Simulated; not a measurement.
# Ho2C3: from a guess to a relaxed structure, part 2 of 2

The task: take a trial cell of Ho2C3 to zero force and stress.

DFT PBE, scalar-relativistic, plane waves, PAW; 4f electrons in the core of a trivalent norm-conserving potential. Earlier steps stand in the parts before.

### 4 Another rough relaxation

The end of the coarse run is made exact in the group found at a tolerance of 0.06 Å and reduced to its primitive cell.

input.yaml reads:

```yaml
crystal:
  lattice:
    - [5.4312747177, 0.0, 0.0]
    - [-2.7156373588, 4.7036218804, 0.0]
    - [0.0, 0.0, 3.3712117562]
  atoms:
    - { symbol: Ho, position: [0.3333333333, 0.6666666667, 0.0] }
    - { symbol: Ho, position: [0.0, 0.0, 0.0] }
    - { symbol: C, position: [0.5777424079, 0.4222575921, 0.0] }
    - { symbol: C, position: [0.5777424079, 0.1554848158, 0.0] }
    - { symbol: C, position: [0.8445151842, 0.4222575921, 0.0] }
basis:
  ecutwfc: 690
kpoints:
  mp_grid: { grid: [6, 6, 6] }
hamiltonian:
  xc: pbe
  pseudopotentials:
    kind: paw
    paw: { Ho: "pseudopotentials/pbe/nc/lanthanide_3plus/Ho.nc.paw" }
scf:
  occupations: { method: gaussian, width: 0.1 }
  lower_state_search: "off"
output:
  forces: true
  stress: true
  eigenvalues: true
relax:
  adjacent_minimum: "off"
  f_tol: 0.04
  max_steps: 70
  cell: { stress_tol: 0.4 }
```

Launch:

```
dft run input.yaml --threads 1 --pin off --max-ram 2560MiB --backend cpu --events-out ev --progress --plain --runs-dir out
```

The program printed (excerpt; [...] marks lines left out):

```text
Warning: RAYON_NUM_THREADS=1 ignored (pool sized by the plan → 1); use --threads N
Ho: read from a norm-conserving record beside PAW files; such a site has no one-centre terms, and under a hybrid no exact exchange with its core (scaled_semilocal), whatever hamiltonian.pseudopotentials.frozen_core_exchange says
[...]
Pseudopotentials: kind: paw
Pseudopotential: Ho, nc, valence charge 11, recommended cutoff 680.284656 eV (normal), <dir>
Pseudopotential: C, paw, valence charge 4, recommended cutoff 420 eV (normal), C.paw
Functional definition: PBE
[...]
Crystal: 5 atoms, lattice volume = 86.123 Å³
Basis set: ecut = 690 eV, 3573 PW (Γ), exchange–correlation on 96×96×60 points (8 copies of the dense FFT grid, shifted against one another)
Bands: 22, of which v1, the nominal top of the filled ones, is band 17 counted from 1 (16 counted from 0)
Symmetry: 12 space group operations
[...]
--- Stress (GPa, compression-positive) ---
       -0.253993       0.000000      -0.000000
        0.000000      -0.253993      -0.000000
       -0.000000      -0.000000      -0.154715
  P = ⅓ Tr σ = -0.2209 GPa (-2.209 kbar)
--- Band table (eV; the first three rows and the last of 28) ---
[... band rows left out ...]
[...]
--- Relaxed structure (3 steps of the walk, 2 accepted, 1 SCFs on fresh bases) ---
  F+E_penalty+E_count = -3151.99713457 eV   max|allowed force component| = 8.908e-3 eV/Å   (the final SCF, on the basis selected at the relaxed cell)
  cell:  # Å, volume = 85.5348 Å³
    - [5.450427855222369, -2.8969355039979362e-11, 0.0]
    - [-2.7252139275860965, 4.720208984131388, 0.0]
    - [0.0, 0.0, 3.3246874677194787]
  atoms:
    - { symbol: Ho, position: [0.3333333333333334, 0.6666666666666666, 0.0] }
    - { symbol: Ho, position: [3.6998214007073534e-17, -7.773405201898101e-17, 0.0] }
    - { symbol: C, position: [0.5780661092692946, 0.4219338907307053, 0.0] }
    - { symbol: C, position: [0.5780661092692946, 0.15613221853858925, 0.0] }
    - { symbol: C, position: [0.8438677814614106, 0.42193389073070525, 0.0] }
```

It took 45 s on 1 thread of Arm Neoverse V2, shared host; peak memory 0.37 GiB.

Relaxation path:

```csv
step,E - E(step 1) (eV/cell),largest force component (eV/Å),pressure (GPa),volume (Å³)
1,0.0000,0.0455,0.01,86.12
2,0.0099,0.1061,0.59,83.37
3,-0.0073,0.0089,-0.22,85.53
4,-0.0073,0.0089,-0.22,85.53
```

Step 1 is the start. Step 4 repeats the geometry before it on a plane-wave basis chosen anew for that cell, so its energy need not be comparable with the rows above. Step 2 was tried and not accepted.

|  | before | after | change |
| --- | --- | --- | --- |
| a (Å) | 5.431 | 5.450 | +0.4 % |
| b (Å) | 5.431 | 5.450 | +0.4 % |
| c (Å) | 3.371 | 3.325 | -1.4 % |
| volume (Å³/atom) | 17.22 | 17.11 | -0.7 % |
| shortest distance (Å) | 1.449 | 1.449 | 0.0 % |
| space group (0.01 Å) | P-6m2 | P-6m2 | same |

The run keeps the 12 symmetry operations of the start, so it could not have lowered the symmetry.

### 5 Final relaxation

The end of the coarse run is made exact in the group found at a tolerance of 0.06 Å and reduced to its primitive cell.

input.yaml reads:

```yaml
crystal:
  lattice:
    - [5.4504278552, 0.0, 0.0]
    - [-2.7252139276, 4.7202089841, 0.0]
    - [0.0, 0.0, 3.3246874677]
  atoms:
    - { symbol: Ho, position: [0.3333333333, 0.6666666667, 0.0] }
    - { symbol: Ho, position: [0.0, 0.0, 0.0] }
    - { symbol: C, position: [0.5780661093, 0.4219338907, 0.0] }
    - { symbol: C, position: [0.5780661093, 0.1561322185, 0.0] }
    - { symbol: C, position: [0.8438677815, 0.4219338907, 0.0] }
basis:
  ecutwfc: 690
kpoints:
  mp_grid: { grid: [12, 12, 12] }
hamiltonian:
  xc: pbe
  pseudopotentials:
    kind: paw
    paw: { Ho: "pseudopotentials/pbe/nc/lanthanide_3plus/Ho.nc.paw" }
scf:
  occupations: { method: gaussian, width: 0.1 }
output:
  forces: true
  stress: true
  eigenvalues: true
relax:
  adjacent_minimum: "off"
  f_tol: 0.01
  max_steps: 80
  cell: { stress_tol: 0.05 }
```

Launch:

```
dft run input.yaml --threads 1 --pin off --max-ram 2560MiB --backend cpu --events-out ev --progress --plain --runs-dir out
```

The program printed:

```text
Warning: RAYON_NUM_THREADS=1 ignored (pool sized by the plan → 1); use --threads N
Ho: read from a norm-conserving record beside PAW files; such a site has no one-centre terms, and under a hybrid no exact exchange with its core (scaled_semilocal), whatever hamiltonian.pseudopotentials.frozen_core_exchange says
Engine: dft, aarch64-unknown-linux-gnu
Pseudopotentials: kind: paw
Pseudopotential: Ho, nc, valence charge 11, recommended cutoff 680.284656 eV (normal), <dir>
Pseudopotential: C, paw, valence charge 4, recommended cutoff 420 eV (normal), C.paw
Functional definition: PBE
  parameter kappa = 0.804
  parameter beta = 0.06672455060314922
  exchange = pbe_x(kappa = kappa, mu = beta*pi^2/3)
  correlation = pbe_c(beta = beta)
Crystal: 5 atoms, lattice volume = 85.535 Å³
Basis set: ecut = 690 eV, 3549 PW (Γ), exchange–correlation on 96×96×60 points (8 copies of the dense FFT grid, shifted against one another)
Bands: 22, of which v1, the nominal top of the filled ones, is band 17 counted from 1 (16 counted from 0)
Symmetry: 12 space group operations
Space group: P-6m2 (ITA 187), of the structure as read, at distance tolerance 4.4e-5 Å
k-points: 133 of 1728 (time reversal used)
Non-local potential: Ho, projectors of the file, l = 0: 2, l = 1: 2, l = 2: 2, l = 3: 1
Non-local potential: C, projectors of the file, l = 0: 2, l = 1: 2, l = 2: 1
PAW form: soft (Blöchl's): semilocal exchange-correlation on the pseudo side does not see the compensation charge
PAW one-centre angular grid: C, 110 points (default); XC on 64 Gauss nodes
Initial density: superposition of atomic densities (chi_scale 0.1, normalization cell, long waves kept (reshape's long-wave potential 0.02 eV rms))
Initial wavefunctions: pseudopotential atomic-orbital guess
Functional: x = pbe(κ = 0.804, μ = 0.2195149727645171), c = pbe(β = 0.06672455060314922)
SCF iter   1: F=—  HF=-3153.158438 eV  |F-HF|=—  |Δ(HF+E_count)|=         —  Δρ=5.86e-2  dr2=4.12e0  ethr=3.10e-3  ⟨swp⟩=6.1  Hψ=13853  notcnv=0
preconditioner: auto → Kerker (q_TF=auto, 2.339 Å⁻¹)  [metal: Δε(μ)=0.017 eV  Ē_g=6.077 eV  σ=0.100 eV  W_gap=0.10  n_scr=26 (ndim 8)  ℏωp=16.1 eV  f_vac=0.000  D(μ)=3.07/eV (n_scr^D=26)]
SCF iter   2: F=—  HF=-3152.447378 eV  |F-HF|=—  |Δ(HF+E_count)|=   7.11e-1  Δρ=3.39e-2  dr2=1.50e0  ethr=3.10e-3  ⟨swp⟩=3.7  Hψ=5848  notcnv=0  defer=48
SCF iter   3: F=—  HF=-3151.979312 eV  |F-HF|=—  |Δ(HF+E_count)|=   4.68e-1  Δρ=6.20e-3  dr2=6.96e-2  ethr=3.10e-3  ⟨swp⟩=3.1  Hψ=4929  notcnv=0  defer=47
SCF iter   4: F=—  HF=-3151.972160 eV  |F-HF|=—  |Δ(HF+E_count)|=   7.15e-3  Δρ=2.43e-3  dr2=5.62e-3  ethr=2.05e-4  ⟨swp⟩=2.6  Hψ=6214  notcnv=0  defer=33
SCF iter   5: F=—  HF=-3151.973864 eV  |F-HF|=—  |Δ(HF+E_count)|=   1.70e-3  Δρ=7.36e-4  dr2=9.68e-4  ethr=1.65e-5  ⟨swp⟩=2.0  Hψ=4072  notcnv=0  defer=33
SCF iter   6: F=—  HF=-3151.974183 eV  |F-HF|=—  |Δ(HF+E_count)|=   3.19e-4  Δρ=2.00e-4  dr2=4.07e-5  ethr=2.85e-6  ⟨swp⟩=2.2  Hψ=4399  notcnv=0  defer=33
SCF iter   7: F=—  HF=-3151.974244 eV  |F-HF|=—  |Δ(HF+E_count)|=   6.12e-5  Δρ=3.25e-5  dr2=9.06e-7  ethr=1.20e-7  ⟨swp⟩=2.1  Hψ=4778  notcnv=0  defer=33
SCF iter   8: F=-3151.974244 eV  HF=-3151.974244 eV  |F-HF|=6.49e-9  |Δ(HF+E_count)|=   2.51e-7  Δρ=5.97e-6  dr2=3.31e-8  ethr=2.94e-10  ⟨swp⟩=11.7  Hψ=18796  notcnv=0
SCF 1 converged in 8 iterations: F = -3151.974244 eV  dr2 = 3.31e-8
relax step   1: F+E_penalty+E_count = -3151.97424431 eV  Δ(F+E_penalty+E_count) = +0.000e0 eV  max|allowed force component| = 4.255e-2 eV/Å  Δτ_max = 0.0000 Å  P = -0.184 GPa  Ω = 85.535 Å³  (8 SCF iters, dr2 threshold 1.00e-7 eV, accepted)
Crystal: 5 atoms, lattice volume = 85.860 Å³
Basis set: ecut = 690 eV, 3573 PW (Γ), exchange–correlation on 96×96×60 points (8 copies of the dense FFT grid, shifted against one another)
Initial density: handed on by an earlier stage of this run
Initial wavefunctions: those handed on with the density
iter 1 solved again at ethr=2.82e-6 eV; its pass at ethr=3.10e-3 eV (dr2=9.59e-4 eV) is discarded
SCF iter   1: F=—  HF=-3151.974311 eV  |F-HF|=—  |Δ(HF+E_count)|=         —  Δρ=7.73e-4  dr2=9.90e-4  ethr=2.82e-6  ⟨swp⟩=2.9  Hψ=20783  notcnv=0
preconditioner: auto → Kerker (q_TF=auto, 2.338 Å⁻¹)  [metal: Δε(μ)=0.003 eV  Ē_g=6.179 eV  σ=0.100 eV  W_gap=0.02  n_scr=26 (ndim 8)  ℏωp=16.0 eV  f_vac=0.000  D(μ)=3.65/eV (n_scr^D=32)]
SCF iter   2: F=—  HF=-3151.974170 eV  |F-HF|=—  |Δ(HF+E_count)|=   1.41e-4  Δρ=4.54e-4  dr2=3.56e-4  ethr=2.82e-6  ⟨swp⟩=1.1  Hψ=2934  notcnv=0
SCF iter   3: F=—  HF=-3151.974133 eV  |F-HF|=—  |Δ(HF+E_count)|=   3.69e-5  Δρ=9.58e-5  dr2=1.02e-5  ethr=1.05e-6  ⟨swp⟩=2.3  Hψ=3903  notcnv=0
SCF iter   4: F=—  HF=-3151.974136 eV  |F-HF|=—  |Δ(HF+E_count)|=   3.37e-6  Δρ=3.56e-5  dr2=2.93e-6  ethr=2.99e-8  ⟨swp⟩=2.1  Hψ=4885  notcnv=0
SCF iter   5: F=-3151.974136 eV  HF=-3151.974136 eV  |F-HF|=9.03e-8  |Δ(HF+E_count)|=   4.07e-8  Δρ=1.70e-5  dr2=3.72e-7  ethr=1.21e-9  ⟨swp⟩=6.6  Hψ=16796  notcnv=0
SCF 2 converged in 5 iterations: F = -3151.974136 eV  dr2 = 3.72e-7
relax step   2: F+E_penalty+E_count = -3151.97413628 eV  Δ(F+E_penalty+E_count) = +1.080e-4 eV  max|allowed force component| = 1.266e-2 eV/Å  Δτ_max = 0.0009 Å  P = -0.053 GPa  Ω = 85.860 Å³  energy of the carried Pulay correction = -2.138e-5 eV  (5 SCF iters, dr2 threshold 4.12e-7 eV, rejected (line search))
Crystal: 5 atoms, lattice volume = 85.543 Å³
Basis set: ecut = 690 eV, 3513 PW (Γ), exchange–correlation on 96×96×60 points (8 copies of the dense FFT grid, shifted against one another)
iter 1 solved again at ethr=8.12e-7 eV; its pass at ethr=3.10e-3 eV (dr2=2.76e-4 eV) is discarded
SCF iter   1: F=—  HF=-3151.974682 eV  |F-HF|=—  |Δ(HF+E_count)|=         —  Δρ=4.52e-4  dr2=3.27e-4  ethr=8.12e-7  ⟨swp⟩=3.8  Hψ=20938  notcnv=0
preconditioner: auto → Kerker (q_TF=auto, 2.339 Å⁻¹)  [metal: Δε(μ)=0.003 eV  Ē_g=6.178 eV  σ=0.100 eV  W_gap=0.01  n_scr=26 (ndim 8)  ℏωp=16.1 eV  f_vac=0.000  D(μ)=3.62/eV (n_scr^D=32)]
SCF iter   2: F=—  HF=-3151.974635 eV  |F-HF|=—  |Δ(HF+E_count)|=   4.70e-5  Δρ=2.71e-4  dr2=1.27e-4  ethr=8.12e-7  ⟨swp⟩=1.0  Hψ=2928  notcnv=0
SCF iter   3: F=—  HF=-3151.974607 eV  |F-HF|=—  |Δ(HF+E_count)|=   2.80e-5  Δρ=5.67e-5  dr2=4.60e-6  ethr=3.72e-7  ⟨swp⟩=2.5  Hψ=4406  notcnv=0
SCF iter   4: F=—  HF=-3151.974639 eV  |F-HF|=—  |Δ(HF+E_count)|=   3.18e-5  Δρ=1.63e-5  dr2=4.41e-7  ethr=1.35e-8  ⟨swp⟩=2.2  Hψ=4467  notcnv=0
SCF iter   5: F=—  HF=-3151.974638 eV  |F-HF|=—  |Δ(HF+E_count)|=   7.77e-7  Δρ=4.47e-6  dr2=2.21e-8  ethr=1.30e-9  ⟨swp⟩=2.0  Hψ=4394  notcnv=0
SCF iter   6: F=—  HF=-3151.974638 eV  |F-HF|=—  |Δ(HF+E_count)|=   1.68e-8  Δρ=9.20e-7  dr2=8.07e-10  ethr=6.50e-11  ⟨swp⟩=2.0  Hψ=4768  notcnv=0
SCF iter   7: F=-3151.974638 eV  HF=-3151.974638 eV  |F-HF|=1.18e-11  |Δ(HF+E_count)|=  4.82e-10  Δρ=1.89e-7  dr2=2.69e-11  ethr=1.00e-12  ⟨swp⟩=5.6  Hψ=16636  notcnv=0
SCF 3 converged in 7 iterations: F = -3151.974638 eV  dr2 = 2.69e-11
relax step   3: F+E_penalty+E_count = -3151.97463845 eV  Δ(F+E_penalty+E_count) = -3.941e-4 eV  max|allowed force component| = 1.843e-2 eV/Å  Δτ_max = 0.0006 Å  P = +0.011 GPa  Ω = 85.543 Å³  energy of the carried Pulay correction = -5.674e-7 eV  (7 SCF iters, accepted)
Crystal: 5 atoms, lattice volume = 85.575 Å³
iter 1 solved again at ethr=6.01e-9 eV; its pass at ethr=3.10e-3 eV (dr2=2.04e-6 eV) is discarded
SCF iter   1: F=—  HF=-3151.974613 eV  |F-HF|=—  |Δ(HF+E_count)|=         —  Δρ=3.48e-5  dr2=2.05e-6  ethr=6.01e-9  ⟨swp⟩=3.1  Hψ=19176  notcnv=0
preconditioner: auto → Kerker (q_TF=auto, 2.339 Å⁻¹)  [metal: Δε(μ)=0.002 eV  Ē_g=6.180 eV  σ=0.100 eV  W_gap=0.01  n_scr=26 (ndim 8)  ℏωp=16.1 eV  f_vac=0.000  D(μ)=3.62/eV (n_scr^D=32)]
SCF iter   2: F=—  HF=-3151.974644 eV  |F-HF|=—  |Δ(HF+E_count)|=   3.04e-5  Δρ=2.04e-5  dr2=7.26e-7  ethr=6.01e-9  ⟨swp⟩=1.2  Hψ=3059  notcnv=0
SCF iter   3: F=—  HF=-3151.974643 eV  |F-HF|=—  |Δ(HF+E_count)|=   1.86e-7  Δρ=4.72e-6  dr2=3.24e-8  ethr=2.13e-9  ⟨swp⟩=2.0  Hψ=4081  notcnv=0
SCF iter   4: F=-3151.974643 eV  HF=-3151.974643 eV  |F-HF|=3.09e-9  |Δ(HF+E_count)|=  5.91e-11  Δρ=1.86e-6  dr2=6.88e-9  ethr=6.25e-11  ⟨swp⟩=6.0  Hψ=12726  notcnv=0
SCF 4 converged in 4 iterations: F = -3151.974643 eV  dr2 = 6.88e-9
relax step   4: F+E_penalty+E_count = -3151.97464338 eV  Δ(F+E_penalty+E_count) = -4.936e-6 eV  max|allowed force component| = 1.213e-2 eV/Å  Δτ_max = 0.0002 Å  P = -0.010 GPa  Ω = 85.575 Å³  energy of the carried Pulay correction = -2.643e-6 eV  (4 SCF iters, dr2 threshold 2.12e-8 eV, accepted)
Crystal: 5 atoms, lattice volume = 85.582 Å³
iter 1 solved again at ethr=3.84e-9 eV; its pass at ethr=3.10e-3 eV (dr2=1.31e-6 eV) is discarded
SCF iter   1: F=—  HF=-3151.974615 eV  |F-HF|=—  |Δ(HF+E_count)|=         —  Δρ=3.58e-5  dr2=1.50e-6  ethr=3.84e-9  ⟨swp⟩=2.0  Hψ=18067  notcnv=0
preconditioner: auto → Kerker (q_TF=auto, 2.339 Å⁻¹)  [metal: Δε(μ)=0.002 eV  Ē_g=6.181 eV  σ=0.100 eV  W_gap=0.01  n_scr=26 (ndim 8)  ℏωp=16.1 eV  f_vac=0.000  D(μ)=3.62/eV (n_scr^D=32)]
SCF iter   2: F=—  HF=-3151.974646 eV  |F-HF|=—  |Δ(HF+E_count)|=   3.05e-5  Δρ=1.72e-5  dr2=3.18e-7  ethr=3.84e-9  ⟨swp⟩=2.0  Hψ=3729  notcnv=0
SCF iter   3: F=—  HF=-3151.974645 eV  |F-HF|=—  |Δ(HF+E_count)|=   9.41e-8  Δρ=2.97e-6  dr2=1.37e-8  ethr=9.36e-10  ⟨swp⟩=2.0  Hψ=4104  notcnv=0
SCF iter   4: F=-3151.974645 eV  HF=-3151.974645 eV  |F-HF|=2.39e-10  |Δ(HF+E_count)|=   2.55e-9  Δρ=1.05e-6  dr2=1.37e-9  ethr=2.71e-11  ⟨swp⟩=5.8  Hψ=12401  notcnv=0
SCF 5 converged in 4 iterations: F = -3151.974645 eV  dr2 = 1.37e-9
relax step   5: F+E_penalty+E_count = -3151.97464550 eV  Δ(F+E_penalty+E_count) = -2.110e-6 eV  max|allowed force component| = 3.165e-3 eV/Å  Δτ_max = 0.0001 Å  P = -0.008 GPa  Ω = 85.582 Å³  energy of the carried Pulay correction = -3.097e-6 eV  (4 SCF iters, dr2 threshold 9.20e-9 eV, accepted)
Initial wavefunctions: pseudopotential atomic-orbital guess (no wavefunctions were taken with the density)
iter 1 solved again at ethr=8.71e-8 eV; its pass at ethr=3.10e-3 eV (dr2=2.96e-5 eV) is discarded
SCF iter   1: F=—  HF=-3151.974616 eV  |F-HF|=—  |Δ(HF+E_count)|=         —  Δρ=2.77e-6  dr2=3.16e-9  ethr=8.71e-8  ⟨swp⟩=5.3  Hψ=25469  notcnv=0
eigensolver tolerance schedule: the retry pair's looser diagonalisation over-reported the residual by 9369.31 of it (diagonalisation noise at 0.36 of the residual, at the tolerance the schedule requests for it); recorded, not acted on — ethr = c·dr2/N_el stays at c = 1.0e-1
SCF iter   2: F=—  HF=-3151.974648 eV  |F-HF|=—  |Δ(HF+E_count)|=   3.13e-5  Δρ=1.51e-6  dr2=1.43e-9  ethr=9.29e-12  ⟨swp⟩=4.6  Hψ=9798  notcnv=0
SCF iter   3: F=—  HF=-3151.974648 eV  |F-HF|=—  |Δ(HF+E_count)|=  2.16e-10  Δρ=8.74e-7  dr2=5.08e-10  ethr=4.20e-12  ⟨swp⟩=1.4  Hψ=3202  notcnv=0
SCF iter   4: F=—  HF=-3151.974648 eV  |F-HF|=—  |Δ(HF+E_count)|=  1.28e-10  Δρ=2.90e-7  dr2=5.66e-11  ethr=1.50e-12  ⟨swp⟩=2.2  Hψ=4971  notcnv=0
SCF iter   5: F=-3151.974648 eV  HF=-3151.974648 eV  |F-HF|=1.23e-11  |Δ(HF+E_count)|=  5.00e-12  Δρ=1.57e-7  dr2=1.73e-11  ethr=1.00e-12  ⟨swp⟩=7.0  Hψ=13625  notcnv=0
SCF 6 converged in 5 iterations: F = -3151.974648 eV  dr2 = 1.73e-11
relax step   6: F+E_penalty+E_count = -3151.97464755 eV  Δ(F+E_penalty+E_count) = -2.053e-6 eV  max|allowed force component| = 3.154e-3 eV/Å  Δτ_max = 0.0000 Å  P = -0.007 GPa  Ω = 85.582 Å³  stress off target by 9.90e-3 GPa  SCF on the basis re-selected at this cell (its energy is not comparable with the rows above)  (5 SCF iters)
basis re-selected at this cell: Δ(F+E_penalty+E_count) = -2.053e-6 eV, ΔP = +0.000 GPa vs the last step (what re-selecting the basis moved, of the pressure what is left beyond the Pulay correction that the steps carried, after the strain that the cell walked since its last selection, with what the two solves' SCF thresholds leave and, on support functions, any second-order correction that the steps lacked; it is no measure of the basis error at this ecutwfc). This SCF's stress stands 9.90e-3 GPa from its target on what of the cell is left free (relax.cell.stress_tol is 5.00e-2 GPa) and its largest allowed force component is 3.15e-3 eV/Å (relax.f_tol is 1.00e-2 eV/Å): within both
SCF converged after 5 iterations
Free energy (F): -3151.974648 eV
Harris-Foulkes:  -3151.974648 eV  (|F-HF|=1.23e-11)
Internal energy: -3151.956538 eV  (E = F + TS)
E sigma→0 (E₀):  -3151.965593 eV
Entropy (-TS):   -0.018110 eV (-3.622 meV/atom)
Fermi energy:    9.696950 eV
--- Per-component energies (eV) ---
  E_band       = -267.693802
  E_kinetic    = 855.133080
  E_local      = -1552.783670  (includes V_loc(G=0)·N_el)
  E_nonlocal   = 110.841098
  E_hartree    = 461.257878
  E_xc         = -746.591504
  E_vxc        = -585.333098  (∫ρ·V_xc dr)
  E_paw        = -296.194167  (= ΣΔE_a)
  E_vpaw       = -18.067072  (= ΣTr[D̂ρ^β])
  E_aug_tail   = 0.000003  (compensation charges beyond the density's cutoff)
  E_ewald      = -1983.619255
  E_smearing   = -0.018110  (= −TS)
  E_closure    = -0.000000  (closes the sum)
  Σ components = -3151.974648   (vs F -3151.974648, Δ=0.00e0)
--- Forces (eV/Å), atoms counted from 1 ---
  atom   1  Ho     0.00000000     0.00000000     0.00000000
  atom   2  Ho    -0.00000000    -0.00000000     0.00000000
  atom   3  C      0.00273149    -0.00157703     0.00000000
  atom   4  C      0.00000000     0.00315406     0.00000000
  atom   5  C     -0.00273149    -0.00157703     0.00000000
  max |Σ_I F_I| component: 1.27e-16 eV/Å
--- Stress (GPa, compression-positive) ---
       -0.009904       0.000000       0.000000
        0.000000      -0.009904       0.000000
        0.000000       0.000000      -0.002637
  P = ⅓ Tr σ = -0.0075 GPa (-0.075 kbar)
--- Band table (eV; the first three rows and the last of 133) ---
  k-point 0: bands = ["-40.3829", "-38.7660", "-15.3405", "-15.3405", "-14.7543", "-13.8325", "-13.8325", "-13.3935", "-8.8450", "0.8303", "0.8303", "2.8310", "5.4886", "7.0875", "7.0875", "7.9969", "10.0051", "10.8637", "10.8637", "11.7733", "11.7733", "13.0262"]
  k-point 1: bands = ["-40.3808", "-38.7638", "-15.3364", "-15.3364", "-14.7916", "-13.8283", "-13.8283", "-13.4331", "-8.8308", "0.8545", "0.8545", "2.8679", "5.3457", "7.1051", "7.1051", "8.2066", "10.2557", "10.8053", "10.8053", "11.5740", "11.5740", "12.6079"]
  k-point 2: bands = ["-40.3750", "-38.7576", "-15.3251", "-15.3251", "-14.8920", "-13.8169", "-13.8169", "-13.5396", "-8.7917", "0.9222", "0.9222", "2.9666", "4.9866", "7.1573", "7.1573", "8.7939", "10.5177", "10.5177", "10.9887", "11.1391", "11.1391", "11.9931"]
  k-point 132: bands = ["-40.3500", "-38.7341", "-15.3350", "-15.2777", "-15.2248", "-13.9611", "-13.8391", "-13.7195", "-8.5426", "1.1839", "1.3644", "3.2836", "4.8965", "5.8941", "6.2962", "8.1731", "8.1901", "9.4971", "10.6782", "12.3752", "12.5698", "13.3151"]
--- Relaxed structure (5 steps of the walk, 4 accepted, 1 SCFs on fresh bases) ---
  F+E_penalty+E_count = -3151.97464755 eV   max|allowed force component| = 3.154e-3 eV/Å   (the final SCF, on the basis selected at the relaxed cell)
  cell:  # Å, volume = 85.5817 Å³
    - [5.444582802152536, 6.353196145085819e-34, 0.0]
    - [-2.722291401076268, 4.715147019671959, 0.0]
    - [0.0, 0.0, 3.3336594604908436]
  atoms:
    - { symbol: Ho, position: [0.33333333333333326, 0.6666666666666665, 0.0] }
    - { symbol: Ho, position: [-3.69844647775436e-18, -3.3302096865475446e-17, 0.0] }
    - { symbol: C, position: [0.57803539210569, 0.42196460789431, 0.0] }
    - { symbol: C, position: [0.5780353921056899, 0.15607078421137982, 0.0] }
    - { symbol: C, position: [0.84392921578862, 0.42196460789431, 0.0] }
```

It took 4.7 min on 1 thread of Arm Neoverse V2, shared host; peak memory 0.66 GiB.

Relaxation path:

| step | E - E(step 1) (eV/cell) | largest force component (eV/Å) | pressure (GPa) | volume (Å³) |
| --- | --- | --- | --- | --- |
| 1 | 0.0000 | 0.0425 | -0.18 | 85.53 |
| 2 | 0.0001 | 0.0127 | -0.05 | 85.86 |
| 3 | -0.0004 | 0.0184 | 0.01 | 85.54 |
| 4 | -0.0004 | 0.0121 | -0.01 | 85.57 |
| 5 | -0.0004 | 0.0032 | -0.01 | 85.58 |
| 6 | -0.0004 | 0.0032 | -0.01 | 85.58 |

Step 1 is the start. Step 6 repeats the geometry before it on a plane-wave basis chosen anew for that cell, so its energy need not be comparable with the rows above. Step 2 was tried and not accepted.

|  | before | after | change |
| --- | --- | --- | --- |
| a (Å) | 5.450 | 5.445 | -0.1 % |
| b (Å) | 5.450 | 5.445 | -0.1 % |
| c (Å) | 3.325 | 3.334 | +0.3 % |
| volume (Å³/atom) | 17.11 | 17.12 | +0.1 % |
| shortest distance (Å) | 1.449 | 1.448 | -0.1 % |
| space group (0.01 Å) | P-6m2 | P-6m2 | same |

The run keeps the 12 symmetry operations of the start, so it could not have lowered the symmetry.

### 6 What came out

The summary covers parts 1 to 2. Changes of volume or cell count from the first structure of part 1.

| quantity | value |
| --- | --- |
| symmetry at the end (tolerance 0.05 Å) | space group P-6m2 (No. 187) |
| conventional cell | a = 5.445 Å, b = 5.445 Å, c = 3.334 Å, α = 90.00°, β = 90.00°, γ = 120.00° |
| volume | 17.12 Å³/atom |
| energy over the elements | +0.73 eV/atom |
| gap on the mesh | none (metal) |

**Reading.** The space group P-6m2 (No. 187) is kept, and the volume per atom shrinks by 6.4 % from the first guess. With a positive formation energy it can't be a ground state. No finished test with a distortion of lower symmetry is shown, so the end may be a saddle point. The runs treat Ho without spin-orbit coupling. The lanthanide's 4f electrons sit in the core of its potential, so it is trivalent by construction and shows no f bands or moments.
